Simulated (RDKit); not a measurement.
# Si2H5Br (SMILES [SiH3][SiH2]Br): levels of theory compared

Wanted: a comparison of 3 runs (MMFF94, UFF, extended Hückel) of Si2H5Br. Input form: a Python script.

Program for the calculation: RDKit 2026.09.1.

### 1 The molecule

Si2H5Br: 8 atoms, total charge 0, spin state singlet. SMILES: `[SiH3][SiH2]Br`. The shape is that of a PBE0-D4/def2-TZVP optimisation.

Bond lengths: Si1–Si2 2.336 Å, Si2–Br3 2.231 Å, Si1–H4 1.488 Å, Si1–H5 1.486 Å, Si1–H6 1.485 Å, Si2–H7 1.485 Å, Si2–H8 1.485 Å. Some angles: Si1–Si2–Br3 108.3°, Si1–Si2–H7 112.2°, Si1–Si2–H8 112.1°, Br3–Si2–H7 107.6°, Br3–Si2–H8 107.6°, Si2–Si1–H4 109.7°, Si2–Si1–H5 109.3°, Si2–Si1–H6 109.4°, H7–Si2–H8 109.0°, H4–Si1–H5 109.4°.

### 2 The energy at MMFF94 (run 1)

mol.sdf reads:

```

     RDKit          3D

  8  7  0  0  0  0  0  0  0  0999 V2000
   -0.6900    0.9027   -0.3984 Si  0  0  0  0  0  4  0  0  0  0  0  0
    0.5158   -0.9694    0.3088 Si  0  0  0  0  0  4  0  0  0  0  0  0
    2.5008   -0.2802    1.0592 Br  0  0  0  0  0  0  0  0  0  0  0  0
   -2.0235    0.4796   -0.9057 H   0  0  0  0  0  0  0  0  0  0  0  0
    0.0562    1.5862   -1.4860 H   0  0  0  0  0  0  0  0  0  0  0  0
   -0.8709    1.8340    0.7446 H   0  0  0  0  0  0  0  0  0  0  0  0
   -0.1598   -1.6842    1.4209 H   0  0  0  0  0  0  0  0  0  0  0  0
    0.7635   -1.9259   -0.7993 H   0  0  0  0  0  0  0  0  0  0  0  0
  2  1  1  0
  3  2  1  0
  4  1  1  0
  5  1  1  0
  6  1  1  0
  7  2  1  0
  8  2  1  0
M  END
$$$$
```

ff.py reads:

```python
# MMFF94 energy with RDKit
import json
import numpy as np
from rdkit import Chem
from rdkit.Chem import AllChem

molecule = Chem.MolFromMolFile("mol.sdf", removeHs=False)
symbols = [a.GetSymbol() for a in molecule.GetAtoms()]
start = molecule.GetConformer().GetPositions().copy()

props = AllChem.MMFFGetMoleculeProperties(molecule, mmffVariant="MMFF94")
ff = AllChem.MMFFGetMoleculeForceField(molecule, props)
e = ff.CalcEnergy()
g = np.array(ff.CalcGrad()).reshape(-1, 3)
print(f"MMFF94 energy {e:.5f} kcal/mol, gradient norm {np.linalg.norm(g):.4f} kcal/mol/angstrom")
print("atom  type  charge   gradient")
for i, a in enumerate(symbols):
    print(f"{a:<2}{i + 1:<3} {props.GetMMFFAtomType(i):4d} {props.GetMMFFPartialCharge(i):8.4f}  " + " ".join(f"{c:9.4f}" for c in g[i]))
names = ["Bond", "Angle", "StretchBend", "Oop", "Torsion", "VdW", "Ele"]
terms = []
for name in names:
    for other in names:
        getattr(props, f"SetMMFF{other}Term")(other == name)
    terms.append(AllChem.MMFFGetMoleculeForceField(molecule, props).CalcEnergy())
    print(f"{name:<12} {terms[-1]:11.5f} kcal/mol")
json.dump(dict(symbols=symbols, start=start.tolist(), energy=e, gradient=g.tolist(), charges_other=[props.GetMMFFPartialCharge(i) for i in range(len(symbols))], atom_types=[str(props.GetMMFFAtomType(i)) for i in range(len(symbols))], energy_term_names=names, energy_terms=terms), open("results.json", "w"))
```

Command:

```console
python ff.py
```

The log of the run:

```text
MMFF94 energy 26.97927 kcal/mol, gradient norm 10.7203 kcal/mol/angstrom
atom  type  charge   gradient
Si1     19   0.6000    -2.6037    6.9627   -1.7947
Si2     19   0.7320    -2.6645   -5.9013   -0.4449
Br3     13  -0.3320     1.0964    1.1836    0.3255
H 4      5  -0.2000     0.3682   -0.5007    0.2073
H 5      5  -0.2000     0.3839   -1.1501    0.8603
H 6      5  -0.2000     0.7759   -1.2537   -0.1642
H 7      5  -0.2000     1.7638    0.2027   -0.5264
H 8      5  -0.2000     0.8801    0.4567    1.5370
Bond             0.15924 kcal/mol
Angle            0.20885 kcal/mol
StretchBend      0.09909 kcal/mol
Oop              0.00000 kcal/mol
Torsion          0.00124 kcal/mol
VdW             -0.17050 kcal/mol
Ele             26.68134 kcal/mol
```

Run time: 0.18 s. Hardware: 1 thread of Arm Neoverse V2, shared host.

### 3 The energy at UFF (run 2)

mol.xyz reads:

```xyz
8

Si    -0.690000     0.902700    -0.398400
Si     0.515800    -0.969400     0.308800
Br     2.500800    -0.280200     1.059200
H     -2.023500     0.479600    -0.905700
H      0.056200     1.586200    -1.486000
H     -0.870900     1.834000     0.744600
H     -0.159800    -1.684200     1.420900
H      0.763500    -1.925900    -0.799300
```

run.py reads:

```python
import json
import numpy as np
from rdkit import Chem
from rdkit.Chem import AllChem
from rdkit.Chem import rdDetermineBonds

mol = Chem.MolFromXYZFile("mol.xyz")
rdDetermineBonds.DetermineBonds(mol, charge=0)
print("perceived SMILES:", Chem.MolToSmiles(Chem.RemoveHs(mol)))
symbols = [a.GetSymbol() for a in mol.GetAtoms()]
start = mol.GetConformer().GetPositions().copy()

ff = AllChem.UFFGetMoleculeForceField(mol)
e = ff.CalcEnergy()
g = np.array(ff.CalcGrad()).reshape(-1, 3)
print(f"UFF energy {e:.5f} kcal/mol, gradient norm {np.linalg.norm(g):.4f} kcal/mol/angstrom")
json.dump(dict(symbols=symbols, start=start.tolist(), energy=e, gradient=g.tolist()), open("results.json", "w"))
```

Command:

```console
python run.py
```

The log of the run:

```text
perceived SMILES: [SiH3][SiH2]Br
UFF energy 1.92129 kcal/mol, gradient norm 42.6057 kcal/mol/angstrom
```

It took 0.2 s on 1 thread of Arm Neoverse V2, shared host.

### 4 The charge distribution at extended Hückel (run 3)

mol.xyz is that of step 3.

job.py reads:

```python
import json
import numpy as np
from rdkit import Chem
from rdkit.Chem import AllChem
from rdkit.Chem import rdDetermineBonds
from rdkit.Chem import rdEHTTools

m = Chem.MolFromXYZFile("mol.xyz")
symbols = [a.GetSymbol() for a in m.GetAtoms()]
start = m.GetConformer().GetPositions().copy()

ok, res = rdEHTTools.RunMol(m, keepOverlapAndHamiltonianMatrices=True)
if not ok:
    raise RuntimeError("the extended Hueckel run failed")
eps = np.array(res.GetOrbitalEnergies())
nel = res.numElectrons
homo = (nel + 1) // 2 - 1
print(f"{res.numOrbitals} orbitals, {nel} valence electrons, sum of one-electron energies {res.totalEnergy:.4f} eV")
for i in range(max(0, homo - 5), min(len(eps), homo + 4)):
    print(f"{i + 1:4d} {eps[i]:10.4f} eV", "(HOMO)" if i == homo else "(LUMO)" if i == homo + 1 else "")
q = np.array(res.GetAtomicCharges())
print("Mulliken charges:", " ".join(f"{a}{i + 1}={c:+.3f}" for i, (a, c) in enumerate(zip(symbols, q))))
op = res.GetReducedOverlapPopulationMatrix()
pairs = [(k, i, op[i * (i + 1) // 2 + k]) for i in range(len(symbols)) for k in range(i) if abs(op[i * (i + 1) // 2 + k]) > 0.1]
print("reduced overlap populations above 0.1")
for k, i, p in pairs:
    print(f"  {symbols[k]}{k + 1}-{symbols[i]}{i + 1} {p:7.3f}")
json.dump(dict(symbols=symbols, start=start.tolist(), energy=res.totalEnergy * 23.060548, homo=eps[homo], lumo=eps[homo + 1] if homo + 1 < len(eps) else None, orbital_energies=eps.round(4).tolist(), charges_mulliken=q.tolist(), bond_orders=[[k + 1, i + 1, round(p, 4)] for k, i, p in pairs], nel=nel), open("results.json", "w"))
```

Command:

```console
python job.py
```

The log of the run:

```text
17 orbitals, 20 valence electrons, sum of one-electron energies -321.6342 eV
   5   -14.9892 eV
   6   -14.8262 eV
   7   -13.9530 eV
   8   -13.4359 eV
   9   -12.9535 eV
  10   -11.9652 eV (HOMO)
  11     1.5022 eV (LUMO)
  12     1.5403 eV
  13     4.6701 eV
Mulliken charges: Si1=+0.647 Si2=+0.849 Br3=-0.339 H4=-0.224 H5=-0.220 H6=-0.220 H7=-0.246 H8=-0.246
reduced overlap populations above 0.1
  Si1-Si2   0.834
  Si2-Br3   0.673
  Si1-H4   0.729
  Si1-H5   0.731
  Si1-H6   0.731
  Si2-H7   0.719
  Si2-H8   0.719
```

Run time: 0.18 s. Hardware: 1 thread of Arm Neoverse V2, shared host.

Atomic charges (e):

```tsv
atom	Mulliken
Si1	+0.647
Si2	+0.849
Br3	-0.339
H4	-0.224
H5	-0.220
H6	-0.220
H7	-0.246
H8	-0.246
```

### 5 All runs side by side

```tsv
run	level	task	energy (Eh)	largest force (eV/Å)	wall time
1	MMFF94	energy	0.042994	0.332	0.18 s
2	UFF	energy	0.003062	1.258	0.2 s
3	extended Hückel	properties	-11.819840	–	0.18 s
```

### 6 What came out

| quantity | value |
| --- | --- |
| run 3: sum of orbital energies | -11.81984 Eh |
| run 3: HOMO energy | -11.97 eV |
| run 3: LUMO energy | 1.50 eV |
| run 3: HOMO–LUMO gap | 13.47 eV |

In words: Force-field and semi-empirical energies have zeros of their own, so their totals don't compare. All runs together took 0.56 s, the longest 0.2 s.
